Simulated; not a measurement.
# InP (F-43m): relaxation of cell and ions

What cell does InP (F-43m) relax to? A script is to give a relaxation of cell and ions; the system is InP (F-43m).

The COD entry's cell or inner coordinates are ideal or old and differ from later refinements, so a difference from it is no clean test against experiment.

Computed with the Python package of the program. Level of theory: DFT PBE, plane waves, PAW.

**1. Starting point**

The structure is cubic, space group F-43m (No. 216). Conventional cell: a = 5.861 Å, b = 5.861 Å, c = 5.861 Å, α = 90.00°, β = 90.00°, γ = 90.00°. In (site symmetry -43m) is surrounded by 4 P at 2.54 Å. Around P (site symmetry -43m) lie 4 In at 2.54 Å.

The script holds or builds the structure itself.

**2. The code**

Contents of inp_vcrelax.py:

```python
'''Relax cell and ions of InP.'''

from dataclasses import dataclass

import dft as az
from ase import Atoms
from ase.neighborlist import neighbor_list
import matplotlib.pyplot as plt
import numpy as np


@dataclass(frozen=True)
class Settings:
    mesh: tuple[int, ...] = (8, 8, 8)
    smearing: str = 'fixed'
    tolerance: float = 1e-09
    fmax: float = 0.01


cfg = Settings()

def edges_and_angles(cell):
    cell = np.asarray(cell)
    a, b, c = np.linalg.norm(cell, axis=1)
    cosines = cell[1] @ cell[2] / (b * c), cell[0] @ cell[2] / (a * c), cell[0] @ cell[1] / (a * b)
    return (a, b, c, *np.degrees(np.arccos(cosines)))


def main() -> None:
    cell = (
        az.Lattice.from_parameters(4.144353, 4.144353, 4.144353, alpha=60.0, beta=60.0, gamma=60.0)
        .atom('In', (0.0, 0.0, 0.0))
        .atom('P', (0.25, 0.25, 0.25))
    )

    # part of the cell is held
    base = (
        cell.calculation()
        .functional(az.Functional.PBE)
        .kpoints(mesh=cfg.mesh)
        .occupations(cfg.smearing)
        .pseudopotentials('paw')
        .scf(tolerance=cfg.tolerance)
        .relax(force_tolerance=cfg.fmax, fix_cell=['c/a', 'angles'], stress_tolerance=0.1)
    )
    steps = []


    def collect(event):
        if event['event'] == 'relax_step':
            steps.append(event['data'])


    done = base.session().plan().execute(on_event=collect)
    r = done.report
    print('step   energy (eV)     max comp. (eV/A)   P (GPa)  SCF')
    for s in steps:
        print(f'{s["step"]:4d} {s["lagrangian_ev"]:15.5f} {s["allowed_force_max_ev_ang"]:12.4f} {s["pressure_gpa"]:10.3f} {s["n_scf"]:5d}')

    first, last = steps[0], steps[-1]
    symbols = [site.symbol for site in done.lattice.sites]
    print(f'energy gained {first["lagrangian_ev"] - last["lagrangian_ev"]:.4f} eV in {len(steps) - 1} steps')
    for label, vectors in (('before', first['cell_ang']), ('after', done.lattice.cell_ang)):
        print(label, 'a b c (A) {:.4f} {:.4f} {:.4f}  angles {:.2f} {:.2f} {:.2f}'.format(*edges_and_angles(vectors)), f' V = {abs(np.linalg.det(vectors)):.3f} A^3')
    print('final stress xx yy zz (GPa, compression positive):', np.round(np.diag(r['stress_gpa']), 3) + 0.0)

    final = Atoms(symbols, positions=last['positions_ang'], cell=done.lattice.cell_ang, pbc=True)
    i, j, d = neighbor_list('ijd', final, 4.5)
    print('neighbours within 1.1 times the shortest distance of each atom (A)')
    for atom in range(len(final)):
        near = [m for m in np.argsort(d) if i[m] == atom]
        shell = [m for m in near if d[m] < 1.1 * d[near[0]]]
        print(f'{symbols[atom]}{atom} ({len(shell)}):', ', '.join(f'{symbols[j[m]]} {d[m]:.3f}' for m in shell))

    fig, (top, bottom) = plt.subplots(2, 1, sharex=True, figsize=(4.5, 4))
    top.plot([s['lagrangian_ev'] - last['lagrangian_ev'] for s in steps], 'o-')
    top.set_ylabel('E - E(final) (eV)')
    bottom.semilogy([max(s['allowed_force_max_ev_ang'], 1e-6) for s in steps], 's-')
    bottom.set(xlabel='step', ylabel='largest force (eV/A)')
    fig.tight_layout()
    fig.savefig('relax.png', dpi=100)

    print('atom   start x y z (A)              end x y z (A)')
    for symbol, a, b in zip(symbols, first['positions_ang'], last['positions_ang']):
        print(f'{symbol:3s}', ' '.join(f'{v:8.4f}' for v in a), '  ', ' '.join(f'{v:8.4f}' for v in b))

    print(f'free energy      {r["free_energy_ev"]:.5f} eV')
    print(f'per atom         {r["free_energy_ev"] / len(done.lattice.sites):.5f} eV')
    print(f'SCF iterations   {r["n_iterations"]}  (converged: {r["converged"]})')


if __name__ == '__main__':
    main()
```

**3. The input behind the calls**

The package turns the script's settings into the engine's input:

```yaml
crystal:
  lattice:
    a: 4.144353
    b: 4.144353
    c: 4.144353
    alpha: 60.0
    beta: 60.0
    gamma: 60.0
  atoms:
    - { symbol: In, position: [0.0, 0.0, 0.0] }
    - { symbol: P, position: [0.25, 0.25, 0.25] }
kpoints:
  mp_grid:
    grid: [8, 8, 8]
hamiltonian:
  xc: pbe
  pseudopotentials:
    kind: paw
scf:
  convergence:
    dr2_threshold: 1.0e-09
  occupations:
    method: fixed
relax:
  f_tol: 0.01
  cell:
    stress_tol: 0.1
    fix: [c/a, angles]
```

**4. Running it**

Command:

```
$ python inp_vcrelax.py
```

The log of the run:

```text
DeckWarning: basis.ecutwfc = 420 eV, auto-derived from the records' recommended cutoffs: set by In (normal level)
DeckWarning: crystal.symmetry: narrowed to the stabiliser of the fixed cell quantities (relax.cell.fix) — unitary ops 24 → 2. The narrowing is safe, since a smaller group never makes results wrong: the run goes on under it, on as many k-points as the starting group would need, or more. Excluded: 22 operations that [...]
DeckWarning: relax.cell: scf.convergence.dr2_threshold = 1e-9 eV is looser than the 8e-10 eV advised for a relaxation that steers and ends on the stress (1e-10 eV for each atom of the cell: 2, times the square of relax.cell.stress_tol = 0.1 GPa over its default 0.05). What an SCF threshold leaves in a stress goes as [...]
step   energy (eV)     max comp. (eV/A)   P (GPa)  SCF
   1     -6353.98101       0.0000      3.336     8
   2     -6354.00553       0.0000     -0.338     7
   3     -6354.00591       0.0000     -0.030     6
   4     -6354.00655       0.0000     -0.029     5
energy gained 0.0255 eV in 3 steps
before a b c (A) 4.1444 4.1444 4.1444  angles 60.00 60.00 60.00  V = 50.333 A^3
after a b c (A) 4.2144 4.2144 4.2144  angles 60.00 60.00 60.00  V = 52.929 A^3
final stress xx yy zz (GPa, compression positive): [-0.029 -0.029 -0.029]
neighbours within 1.1 times the shortest distance of each atom (A)
In0 (4): P 2.581, P 2.581, P 2.581, P 2.581
P1 (4): In 2.581, In 2.581, In 2.581, In 2.581
atom   start x y z (A)              end x y z (A)
In    0.0000   0.0000   0.0000     -0.0000   0.0000  -0.0000
P     2.0722   1.1964   0.8460      2.1072   1.2166   0.8603
free energy      -6354.00655 eV
per atom         -3177.00327 eV
SCF iterations   5  (converged: True)
```

(Warnings from the package without file and line, shortened.)

Wall time 9.6 s (1 thread of AMD EPYC 9R45 (Zen 5), shared host); peak memory 0.59 GiB.

**5. The run's own record**

From the engine's report, whether the script printed it or not:

```
                                                                  item        value
                                                     SCF cycles in all           26
                                                       k-points solved          150
                                                           plane waves         1037
                                                                 bands           13
                                                     valence electrons           18
                                                      free energy (eV)  -6354.00655
                                                      Fermi level (eV)        6.375
lowest empty less highest filled level on the mesh, by band count (eV)        0.440
                              pressure (GPa; positive when compressed)        -0.03
```

**6. The relaxation, step by step**

Step by step:

```csv
step,energy from step 1 (eV/cell),largest force component (eV/Å),pressure (GPa),volume (Å³)
1,0.0000,0.0000,3.34,50.33
2,-0.0245,0.0000,-0.34,53.21
3,-0.0249,0.0000,-0.03,52.93
4,-0.0255,0.0000,-0.03,52.93
```

Step 1 is the start. Step 4 repeats the geometry before it on a plane-wave basis chosen anew for that cell, so its energy need not be comparable with the rows above.

Lengths and angles in the start's conventional setting:

|  | before | after | change |
| --- | --- | --- | --- |
| a (Å) | 5.861 | 5.960 | +1.7 % |
| b (Å) | 5.861 | 5.960 | +1.7 % |
| c (Å) | 5.861 | 5.960 | +1.7 % |
| volume (Å³/atom) | 25.17 | 26.46 | +5.2 % |
| shortest distance (Å) | 2.538 | 2.581 | +1.7 % |
| space group (0.01 Å) | F-43m | F-43m | same |

**7. Results**

| quantity | value |
| --- | --- |
| free energy | -6354.0065 eV (-3177.0033 eV/atom) |
| moves of the relaxation | 2 |
| energy gained (ahead of the last change of basis) | 12.5 meV/atom |
| last largest force component | 0.0000 eV/Å |
| relaxed conventional cell | a = 5.960 Å, b = 5.960 Å, c = 5.960 Å, α = 90.00°, β = 90.00°, γ = 90.00° |
| space group at the end | F-43m |

What this shows: The volume grew by 5.2 % over 2 moves, and the space group stayed F-43m. Forces vanish by symmetry, so the ions can't move, and the end may be a saddle. The Fermi level of a run with fixed occupations marks the highest occupied state on its mesh, not mid-gap. Energies along a relaxation are free energies. Rows at an unchanged volume are solved on a plane-wave basis chosen afresh for that cell, so the energy jumps there and such rows are no steps of the walk. Edges and angles that the script prints are those of the cell as typed, here a primitive one. Of the deposited cell: the entry's cell lengths or inner coordinates differ somewhat from later room-temperature determinations.
